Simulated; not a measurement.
# Tellurium, beta-Sn type under PBE: ground state and equation of state, part 2 of 2

The plan for tellurium in the beta-Sn type structure: relax it, solve it on a dense k-mesh, switch on spin-orbit coupling, then scale the cell to 7 volumes from 88 to 112 % of the relaxed one and try a fit of the equation of state. The k-meshes are 11×11×8 for the relaxation; 20×20×10 for the dense run; 12×12×6 for spin-orbit coupling; 14×14×7 for the volumes.

DFT, PBE, plane waves (420 eV) with PAW, scalar-relativistic.

**3. Single point on a dense mesh**

Contents of input.yaml:

```yaml
crystal:
  lattice:
    - [-3.392347526, 3.0034656835, 1.5651657289]
    - [3.0034656835, -3.392347526, 1.5651657289]
    - [4.113512173, 4.113512173, -2.2774035357]
  atoms:
    - { symbol: Te, position: [0.0581991006, 0.9418008994, 0.0] }
    - { symbol: Te, position: [0.6918008994, 0.3081991006, 0.5] }
hamiltonian:
  xc: pbe
  pseudopotentials:
    kind: paw
    paw:
      Te: "pseudopotentials/Te.paw"
basis:
  ecutwfc: 420
  fft_grid_basis: typed
kpoints:
  mp_grid: { grid: [20, 20, 10], shift: [0, 0, 0] }
magnetization:
  spin_polarized: false
scf:
  occupations: { method: fermi_dirac, width: 0.1 }
```

Launch:

```
dft run input.yaml --threads 1 --pin off --max-ram 3584MiB --backend cpu --events-out ev --progress --plain --runs-dir out
```

Log, shortened:

```text
[...]
Pseudopotentials: kind: paw
Pseudopotential: Te, paw, valence charge 16, recommended cutoff 420 eV (normal), <dir>
Functional definition: PBE
[...]
Crystal: 2 atoms, lattice volume = 76.692 Å³
Basis set: ecut = 420 eV, 1483 PW (Γ)
Bands: 20, of which v1, the nominal top of the filled ones, is band 16 counted from 1 (15 counted from 0)
Symmetry: 4 space group operations
[...]
k-points: 1062 of 4000
[...]
SCF iter   1: F=—  HF=-13959.711145 eV  |F-HF|=—  |Δ(HF+E_count)|=         —  Δρ=1.56e-3  dr2=1.60e-3  ethr=1.77e-3  ⟨swp⟩=6.2  Hψ=109052  notcnv=0
[...]
SCF iter   6: F=-13959.710598 eV  HF=-13959.710598 eV  |F-HF|=6.96e-9  |Δ(HF+E_count)|=   1.19e-9  Δρ=5.34e-6  dr2=1.66e-8  ethr=3.13e-10  ⟨swp⟩=3.0  Hψ=48957  notcnv=0
[...]
SCF converged after 6 iterations
Free energy (F): -13959.710598 eV
[...]
E sigma→0 (E₀):  -13959.694919 eV
Entropy (-TS):   -0.031359 eV (-15.679 meV/atom)
Fermi energy:    7.029428 eV
[...]
```

Wall time 96 s (1 thread of Intel Xeon Platinum 8259CL at 2.50GHz (Skylake/Cascade Lake), shared host); peak memory 1.5 GiB.

**4. With spin-orbit coupling**

Edit input.yaml of step 3 so:

```diff
@@ -11,3 +11,3 @@
   pseudopotentials:
-    kind: paw
+    kind: paw_fr
     paw:
@@ -18,5 +18,6 @@
 kpoints:
-  mp_grid: { grid: [20, 20, 10], shift: [0, 0, 0] }
+  mp_grid: { grid: [12, 12, 6], shift: [0, 0, 0] }
 magnetization:
-  spin_polarized: false
+  noncollinear: true
+  spin_orbit: true
 scf:
```

Launch:

```
dft run input.yaml --threads 1 --pin off --max-ram 3584MiB --backend cpu --events-out ev --progress --plain --runs-dir out
```

Log, shortened:

```text
[...]
Pseudopotentials: kind: paw_fr
Pseudopotential: Te, paw_fr, valence charge 16, recommended cutoff 420 eV (normal), <dir>
[... 1 set-up line as earlier in the session ...]
[...]
non-collinear run that drives no moment, with spin-orbit: no starting moment large enough to seed its density (crystal.atoms[].spin), no starting occupations that ask for one, no magnetisation constraint and no magnetic field, so the semilocal B_xc is pinned to zero
[...]
SCF converged after 8 iterations
Magnetization: |M| = 0.0000 μB,  M = (+0.0000, +0.0000, +0.0000) μB
Absolute magnetization: 0.0000 μB (∫|m|)
  site 0: m = (+0.0000, +0.0000, +0.0000) μB, |m| = 0.0000 μB  (R = 1.21 Å)
  site 1: m = (+0.0000, +0.0000, +0.0000) μB, |m| = 0.0000 μB  (R = 1.21 Å)
Free energy (F): -13965.165258 eV
[...]
E sigma→0 (E₀):  -13965.145998 eV
Entropy (-TS):   -0.038521 eV (-19.260 meV/atom)
Fermi energy:    7.008499 eV
[...]
```

Wall time 1.9 min (1 thread of Intel Xeon Platinum 8259CL at 2.50GHz (Skylake/Cascade Lake), shared host); peak memory 1.3 GiB.

With and without spin-orbit coupling:

```csv
,scalar-relativistic,with spin-orbit coupling
k-mesh,20×20×10,12×12×6
gap on the mesh,none (levels filled in part),none (levels filled in part)
```

The meshes differ, so small differences between the columns need not come from spin-orbit coupling.

**5. Equation of state: 88 %**

Contents of input.yaml:

```yaml
crystal:
  lattice:
    - [-3.2508322597, 2.8781730232, 1.4998732306]
    - [2.8781730232, -3.2508322597, 1.4998732306]
    - [3.9419127816, 3.9419127816, -2.1823993047]
  atoms:
    - { symbol: Te, position: [0.0581991006, 0.9418008994, 0.0] }
    - { symbol: Te, position: [0.6918008994, 0.3081991006, 0.5] }
hamiltonian:
  xc: pbe
  pseudopotentials:
    kind: paw
    paw:
      Te: "pseudopotentials/Te.paw"
basis:
  ecutwfc: 420
  fft_grid_basis: typed
kpoints:
  mp_grid: { grid: [14, 14, 7], shift: [0, 0, 0] }
magnetization:
  spin_polarized: false
scf:
  occupations: { method: fermi_dirac, width: 0.1 }
  lower_state_search: "off"
output:
  stress: true
```

Launch:

```
dft run input.yaml --threads 1 --pin off --max-ram 3584MiB --backend cpu --events-out ev --progress --plain --runs-dir out
```

Log, shortened:

```text
[...]
[... 3 set-up lines as earlier in the session ...]
[...]
Crystal: 2 atoms, lattice volume = 67.489 Å³
Basis set: ecut = 420 eV, 1331 PW (Γ)
Bands: 20, of which v1, the nominal top of the filled ones, is band 16 counted from 1 (15 counted from 0)
[... 1 set-up line as earlier in the session ...]
[...]
SCF converged after 7 iterations
Free energy (F): -13959.537649 eV
[...]
E sigma→0 (E₀):  -13959.523077 eV
Entropy (-TS):   -0.029144 eV (-14.572 meV/atom)
Fermi energy:    8.885746 eV
[...]
--- Stress (GPa, compression-positive) ---
        5.976077       4.057042       0.266428
        4.057042       5.976077       0.266428
        0.266428       0.266428       7.570016
  P = ⅓ Tr σ = 6.5074 GPa (65.074 kbar)
```

Run time: 36 s. Hardware: 1 thread of Intel Xeon Platinum 8259CL at 2.50GHz (Skylake/Cascade Lake), shared host; peak memory 0.8 GiB.

**6. Equation of state: 92 %**

Edit input.yaml of step 5 so:

```diff
@@ -2,5 +2,5 @@
   lattice:
-    - [-3.2508322597, 2.8781730232, 1.4998732306]
-    - [2.8781730232, -3.2508322597, 1.4998732306]
-    - [3.9419127816, 3.9419127816, -2.1823993047]
+    - [-3.2993592985, 2.9211371637, 1.5222626991]
+    - [2.9211371637, -3.2993592985, 1.5222626991]
+    - [4.000755976, 4.000755976, -2.2149772316]
   atoms:
```

Launch:

```
dft run input.yaml --threads 1 --pin off --max-ram 3584MiB --backend cpu --events-out ev --progress --plain --runs-dir out
```

Log, shortened:

```text
[...]
[... 3 set-up lines as earlier in the session ...]
[...]
Crystal: 2 atoms, lattice volume = 70.557 Å³
Basis set: ecut = 420 eV, 1373 PW (Γ)
Bands: 20, of which v1, the nominal top of the filled ones, is band 16 counted from 1 (15 counted from 0)
[... 1 set-up line as earlier in the session ...]
[...]
SCF converged after 6 iterations
Free energy (F): -13959.635862 eV
[...]
E sigma→0 (E₀):  -13959.620435 eV
Entropy (-TS):   -0.030853 eV (-15.427 meV/atom)
Fermi energy:    8.218886 eV
[...]
--- Stress (GPa, compression-positive) ---
        3.537196       2.451438       0.192584
        2.451438       3.537196       0.192584
        0.192584       0.192584       4.480005
  P = ⅓ Tr σ = 3.8515 GPa (38.515 kbar)
```

Wall time 34 s (1 thread of Intel Xeon Platinum 8259CL at 2.50GHz (Skylake/Cascade Lake), shared host); peak memory 0.81 GiB.

**7. Equation of state: 96 %**

Edit input.yaml of step 6 so:

```diff
@@ -2,5 +2,5 @@
   lattice:
-    - [-3.2993592985, 2.9211371637, 1.5222626991]
-    - [2.9211371637, -3.2993592985, 1.5222626991]
-    - [4.000755976, 4.000755976, -2.2149772316]
+    - [-3.3464993716, 2.9628733334, 1.5440122476]
+    - [2.9628733334, -3.3464993716, 1.5440122476]
+    - [4.0579173556, 4.0579173556, -2.2466240391]
   atoms:
@@ -26 +26,5 @@
   stress: true
+  write_density: true
+  write_potential: true
+  elf: true
+  volumetric_format: npy
```

Launch:

```
dft run input.yaml --threads 1 --pin off --max-ram 3584MiB --backend cpu --events-out ev --progress --plain --runs-dir out
```

Log:

```text
[... 8 set-up lines as earlier in the session ...]
Crystal: 2 atoms, lattice volume = 73.625 Å³
Basis set: ecut = 420 eV, 1431 PW (Γ)
Bands: 20, of which v1, the nominal top of the filled ones, is band 16 counted from 1 (15 counted from 0)
[... 1 set-up line as earlier in the session ...]
Space group: C2/c (ITA 15), of the structure as read, at distance tolerance 4.2e-5 Å
k-points: 372 of 1372
[... 6 set-up lines as earlier in the session ...]
SCF iter   1: F=—  HF=-13959.689541 eV  |F-HF|=—  |Δ(HF+E_count)|=         —  Δρ=1.85e-3  dr2=2.56e-3  ethr=1.77e-3  ⟨swp⟩=6.2  Hψ=38228  notcnv=0
preconditioner: auto → LDOS  [metal: Δε(μ)=0.003 eV  Ē_g=9.253 eV  σ=0.100 eV  W_gap=0.01  n_scr=12 (ndim 8)  ℏωp=15.0 eV  f_vac=0.030  D(μ)=0.99/eV (n_scr^D=4)  β→1.0]
SCF iter   2: F=—  HF=-13959.688711 eV  |F-HF|=—  |Δ(HF+E_count)|=   8.29e-4  Δρ=7.54e-4  dr2=3.95e-4  ethr=8.01e-6  ⟨swp⟩=2.0  Hψ=16424  notcnv=0
SCF iter   3: F=—  HF=-13959.688570 eV  |F-HF|=—  |Δ(HF+E_count)|=   1.42e-4  Δρ=1.32e-4  dr2=1.34e-5  ethr=1.23e-6  ⟨swp⟩=2.0  Hψ=13413  notcnv=0
SCF iter   4: F=—  HF=-13959.688577 eV  |F-HF|=—  |Δ(HF+E_count)|=   7.37e-6  Δρ=4.77e-5  dr2=1.48e-6  ethr=4.18e-8  ⟨swp⟩=2.0  Hψ=13515  notcnv=0
SCF iter   5: F=—  HF=-13959.688577 eV  |F-HF|=—  |Δ(HF+E_count)|=   2.56e-7  Δρ=1.57e-5  dr2=1.96e-7  ethr=4.63e-9  ⟨swp⟩=2.0  Hψ=13457  notcnv=0
SCF iter   6: F=-13959.688577 eV  HF=-13959.688577 eV  |F-HF|=3.32e-9  |Δ(HF+E_count)|=   6.03e-8  Δρ=3.56e-6  dr2=6.56e-9  ethr=3.13e-10  ⟨swp⟩=10.6  Hψ=56942  notcnv=0
SCF 1 converged in 6 iterations: F = -13959.688577 eV  dr2 = 6.56e-9
SCF converged after 6 iterations
Free energy (F): -13959.688577 eV
Harris-Foulkes:  -13959.688577 eV  (|F-HF|=3.32e-9)
Internal energy: -13959.655936 eV  (E = F + TS)
E sigma→0 (E₀):  -13959.672256 eV
Entropy (-TS):   -0.032641 eV (-16.320 meV/atom)
Fermi energy:    7.607504 eV
--- Per-component energies (eV) ---
  E_band       = -566.300587
  E_kinetic    = 360.307841
  E_local      = -2842.178867  (includes V_loc(G=0)·N_el)
  E_nonlocal   = -620.786763
  E_hartree    = 1751.354345
  E_xc         = -248.049087
  E_vxc        = -207.433403  (∫ρ·V_xc dr)
  E_paw        = -9324.049934  (= ΣΔE_a)
  E_vpaw       = -758.913318  (= ΣTr[D̂ρ^β])
  E_aug_tail   = -0.000353  (compensation charges beyond the density's cutoff)
  E_ewald      = -3036.253119
  E_smearing   = -0.032641  (= −TS)
  E_closure    = 0.000000  (closes the sum)
  Σ components = -13959.688577   (vs F -13959.688577, Δ=0.00e0)
--- Stress (GPa, compression-positive) ---
        1.588963       1.161894       0.128962
        1.161894       1.588963       0.128962
        0.128962       0.128962       2.024851
  P = ⅓ Tr σ = 1.7343 GPa (17.343 kbar)
--- Band table (eV; the first three rows and the last of 372) ---
  k-point 0: bands = ["-29.7295", "-29.6673", "-29.6419", "-29.6271", "-29.5622", "-29.5068", "-29.4672", "-29.4651", "-29.4626", "-29.4554", "-5.9078", "-2.6485", "1.9781", "5.5708", "5.8711", "9.5761", "9.6415", "11.7723", "12.2302", "12.9647"]
  k-point 1: bands = ["-29.7272", "-29.6655", "-29.6510", "-29.6293", "-29.5558", "-29.5092", "-29.4669", "-29.4635", "-29.4627", "-29.4541", "-5.8076", "-2.9591", "2.3500", "5.5076", "6.0525", "9.2094", "9.6778", "11.6303", "12.3598", "12.7355"]
  k-point 2: bands = ["-29.7202", "-29.6707", "-29.6600", "-29.6351", "-29.5436", "-29.5152", "-29.4660", "-29.4631", "-29.4591", "-29.4519", "-5.5101", "-3.6442", "3.1743", "5.2670", "6.5834", "8.5567", "9.9245", "11.2592", "11.6371", "12.9535"]
  k-point 371: bands = ["-29.7082", "-29.6911", "-29.6522", "-29.6433", "-29.5320", "-29.5229", "-29.4648", "-29.4638", "-29.4541", "-29.4514", "-4.8278", "-4.2391", "2.7393", "3.3820", "7.5148", "9.0072", "10.1509", "10.6843", "13.7784", "14.8200"]
```

Wall time 55 s (1 thread of Intel Xeon Platinum 8259CL at 2.50GHz (Skylake/Cascade Lake), shared host); peak memory 0.83 GiB.

The maps below are laid out on this run's own conventional cell (a, b, c = 3.135, 8.923, 5.264 Å).

Density in a lattice plane of the grid's cell (edges 8.92 and 5.26 Å, at 0.000 of the third edge), which holds Te.

Values in e/Å³, 8 rows by 12 columns:
```
 1.07  0.18  0.03  0.03  0.08  0.15  0.12  0.04  0.02  0.08  0.42  2.44
 0.18  0.05  0.02  0.04  0.07  0.07  0.04  0.02  0.05  0.18  0.35  0.35
 0.08  0.02  0.04  0.12  0.15  0.08  0.02  0.03  0.18  1.13  2.44  0.42
 0.08  0.02  0.06  0.19  0.24  0.10  0.03  0.03  0.31  6.15 14.23  0.65
 0.08  0.02  0.04  0.12  0.15  0.08  0.02  0.03  0.18  1.13  2.44  0.42
 0.18  0.05  0.02  0.04  0.07  0.07  0.04  0.02  0.05  0.18  0.35  0.35
 1.07  0.18  0.03  0.03  0.08  0.15  0.12  0.04  0.02  0.08  0.42  2.44
 5.89  0.30  0.04  0.03  0.10  0.24  0.19  0.06  0.02  0.09  0.70 14.27
```
Columns run along the first of these edges and rows up along the second, over one cell in 12 and 8 even steps from the bottom left corner. Atoms in the plane (fractional): Te at (0.94, 1.00), Te at (0.81, 0.50).

ELF in the same plane.

Ten even steps from '0' (0.01) to '9' (0.81):
```
479710012344321001487411
688300001122210001357655
552000000000000025556665
310001122110000388655675
400012344321001797411478
610013455431002997100268
400012344321001797411478
310001122110000388655675
552000000000000025556665
688300001122210001357655
479710012344321001487411
179920013455431001686200
```
Columns run along the first of these edges and rows up along the second, over one cell in 24 and 12 even steps from the bottom left corner. Atoms in the plane (fractional): Te at (0.94, 1.00), Te at (0.81, 0.50).

Both are smooth fields of the valence electrons: close to the nuclei they are not physical.

Outside the cores ELF peaks at 0.84 beside Te, off the lines to its neighbours, 1.4 Å from Te.

**8. Equation of state: 100 %**

Edit input.yaml of step 7 so:

```diff
@@ -2,5 +2,5 @@
   lattice:
-    - [-3.3464993716, 2.9628733334, 1.5440122476]
-    - [2.9628733334, -3.3464993716, 1.5440122476]
-    - [4.0579173556, 4.0579173556, -2.2466240391]
+    - [-3.392347526, 3.0034656835, 1.5651657289]
+    - [3.0034656835, -3.392347526, 1.5651657289]
+    - [4.113512173, 4.113512173, -2.2774035357]
   atoms:
@@ -26,5 +26 @@
   stress: true
-  write_density: true
-  write_potential: true
-  elf: true
-  volumetric_format: npy
```

Launch:

```
dft run input.yaml --threads 1 --pin off --max-ram 3584MiB --backend cpu --events-out ev --progress --plain --runs-dir out
```

Log, shortened:

```text
[...]
[... 3 set-up lines as earlier in the session ...]
[...]
Crystal: 2 atoms, lattice volume = 76.692 Å³
Basis set: ecut = 420 eV, 1483 PW (Γ)
Bands: 20, of which v1, the nominal top of the filled ones, is band 16 counted from 1 (15 counted from 0)
[... 1 set-up line as earlier in the session ...]
[...]
SCF converged after 6 iterations
Free energy (F): -13959.705008 eV
[...]
E sigma→0 (E₀):  -13959.687732 eV
Entropy (-TS):   -0.034551 eV (-17.276 meV/atom)
Fermi energy:    7.045098 eV
[...]
--- Stress (GPa, compression-positive) ---
        0.031471       0.125857       0.072517
        0.125857       0.031471       0.072517
        0.072517       0.072517       0.074124
  P = ⅓ Tr σ = 0.0457 GPa (0.457 kbar)
```

It took 38 s on 1 thread of Intel Xeon Platinum 8259CL at 2.50GHz (Skylake/Cascade Lake), shared host; peak memory 0.86 GiB.

**9. Equation of state: 104 %**

Edit input.yaml of step 8 so:

```diff
@@ -2,5 +2,5 @@
   lattice:
-    - [-3.392347526, 3.0034656835, 1.5651657289]
-    - [3.0034656835, -3.392347526, 1.5651657289]
-    - [4.113512173, 4.113512173, -2.2774035357]
+    - [-3.436988797, 3.0429895013, 1.5857623768]
+    - [3.0429895013, -3.436988797, 1.5857623768]
+    - [4.1676435408, 4.1676435408, -2.3073728085]
   atoms:
```

Launch:

```
dft run input.yaml --threads 1 --pin off --max-ram 3584MiB --backend cpu --events-out ev --progress --plain --runs-dir out
```

Log, shortened:

```text
[...]
[... 3 set-up lines as earlier in the session ...]
[...]
Crystal: 2 atoms, lattice volume = 79.760 Å³
Basis set: ecut = 420 eV, 1555 PW (Γ)
Bands: 20, of which v1, the nominal top of the filled ones, is band 16 counted from 1 (15 counted from 0)
[... 1 set-up line as earlier in the session ...]
[...]
SCF converged after 6 iterations
Free energy (F): -13959.692514 eV
[...]
E sigma→0 (E₀):  -13959.674212 eV
Entropy (-TS):   -0.036606 eV (-18.303 meV/atom)
Fermi energy:    6.525919 eV
[...]
--- Stress (GPa, compression-positive) ---
       -1.212807      -0.705920       0.022768
       -0.705920      -1.212807       0.022768
        0.022768       0.022768      -1.474836
  P = ⅓ Tr σ = -1.3002 GPa (-13.002 kbar)
```

It took 39 s on 1 thread of Intel Xeon Platinum 8259CL at 2.50GHz (Skylake/Cascade Lake), shared host; peak memory 0.85 GiB.

**10. Equation of state: 108 %**

Edit input.yaml of step 9 so:

```diff
@@ -2,5 +2,5 @@
   lattice:
-    - [-3.436988797, 3.0429895013, 1.5857623768]
-    - [3.0429895013, -3.436988797, 1.5857623768]
-    - [4.1676435408, 4.1676435408, -2.3073728085]
+    - [-3.4804996034, 3.0815124453, 1.6058374494]
+    - [3.0815124453, -3.4804996034, 1.6058374494]
+    - [4.2204041233, 4.2204041233, -2.3365831601]
   atoms:
```

Launch:

```
dft run input.yaml --threads 1 --pin off --max-ram 3584MiB --backend cpu --events-out ev --progress --plain --runs-dir out
```

Log, shortened:

```text
[...]
[... 3 set-up lines as earlier in the session ...]
[...]
Crystal: 2 atoms, lattice volume = 82.828 Å³
Basis set: ecut = 420 eV, 1637 PW (Γ)
Bands: 20, of which v1, the nominal top of the filled ones, is band 16 counted from 1 (15 counted from 0)
[... 1 set-up line as earlier in the session ...]
[...]
SCF converged after 6 iterations
Free energy (F): -13959.656983 eV
[...]
E sigma→0 (E₀):  -13959.637583 eV
Entropy (-TS):   -0.038799 eV (-19.400 meV/atom)
Fermi energy:    6.045058 eV
[...]
--- Stress (GPa, compression-positive) ---
       -2.204951      -1.372544      -0.020407
       -1.372544      -2.204951      -0.020407
       -0.020407      -0.020407      -2.701661
  P = ⅓ Tr σ = -2.3705 GPa (-23.705 kbar)
```

It took 41 s on 1 thread of Intel Xeon Platinum 8259CL at 2.50GHz (Skylake/Cascade Lake), shared host; peak memory 0.86 GiB.

**11. Equation of state: 112 %**

Edit input.yaml of step 10 so:

```diff
@@ -2,5 +2,5 @@
   lattice:
-    - [-3.4804996034, 3.0815124453, 1.6058374494]
-    - [3.0815124453, -3.4804996034, 1.6058374494]
-    - [4.2204041233, 4.2204041233, -2.3365831601]
+    - [-3.5229489041, 3.1190955694, 1.6254227631]
+    - [3.1190955694, -3.5229489041, 1.6254227631]
+    - [4.2718775392, 4.2718775392, -2.3650808853]
   atoms:
```

Launch:

```
dft run input.yaml --threads 1 --pin off --max-ram 3584MiB --backend cpu --events-out ev --progress --plain --runs-dir out
```

Log, shortened:

```text
[...]
[... 3 set-up lines as earlier in the session ...]
[...]
Crystal: 2 atoms, lattice volume = 85.895 Å³
Basis set: ecut = 420 eV, 1697 PW (Γ)
Bands: 20, of which v1, the nominal top of the filled ones, is band 16 counted from 1 (15 counted from 0)
[... 1 set-up line as earlier in the session ...]
[...]
SCF converged after 6 iterations
Free energy (F): -13959.603162 eV
[...]
E sigma→0 (E₀):  -13959.582607 eV
Entropy (-TS):   -0.041111 eV (-20.556 meV/atom)
Fermi energy:    5.598427 eV
[...]
--- Stress (GPa, compression-positive) ---
       -2.993218      -1.904938      -0.057245
       -1.904938      -2.993218      -0.057245
       -0.057245      -0.057245      -3.668958
  P = ⅓ Tr σ = -3.2185 GPa (-32.185 kbar)
```

Run time: 42 s. Hardware: 1 thread of Intel Xeon Platinum 8259CL at 2.50GHz (Skylake/Cascade Lake), shared host; peak memory 0.88 GiB.

**12. Fitting the volumes**

All volumes keep the relaxed shape and fractional coordinates.

```csv
V (Å³/atom),E − E₀ (meV/atom),P from the stress (GPa),P from the fit (GPa)
33.745,82.3,6.51,6.47
35.278,33.6,3.85,3.80
36.812,7.7,1.73,1.68
38.346,0.0,0.05,-0.01
39.880,6.7,-1.30,-1.35
41.414,25.1,-2.37,-2.43
42.948,52.5,-3.22,-3.29
```

A third-order Birch-Murnaghan fit gives V₀ = 38.341 Å³/atom, B₀ = 38 GPa and B₀′ = 4.6; it misses no point by more than 0.02 meV/atom.

Fit and stress differ a little: one follows E(σ → 0), the other the smeared free energy.

**13. Results**

The summary covers parts 1 to 2.

```
                      quantity                                              value
space group (spins left aside)                                      C2/c (No. 15)
             conventional cell  a = 3.178 Å, b = 9.045 Å, c = 5.336 Å, β = 90.77°
                        volume                                     38.346 Å³/atom
             shortest distance                                            2.929 Å
               gap on the mesh                       none (levels filled in part)
relative to trigonal tellurium                                      +111 meV/atom
                   V₀, B₀, B₀′                        38.341 Å³/atom, 38 GPa, 4.6
```

In words: The relaxation enlarged the cell by 26.6 % in volume. What began as beta-Sn type has relaxed into C2/c. What follows belongs to that structure, not to the type named at the start. The mesh has less symmetry than the lattice, which may have let the distortion in. It lies 111 meV/atom above the element's reference form at the same level (trigonal tellurium, from a run of its own). No gap shows: it is a metal or semimetal at this level. Totals with and without spin-orbit coupling (-2.7 eV/atom apart) can't be read as binding, since the two-component data shift the zero of energy. The fitted modulus is 38 GPa; letting shape and positions relax at each volume could only lower it.
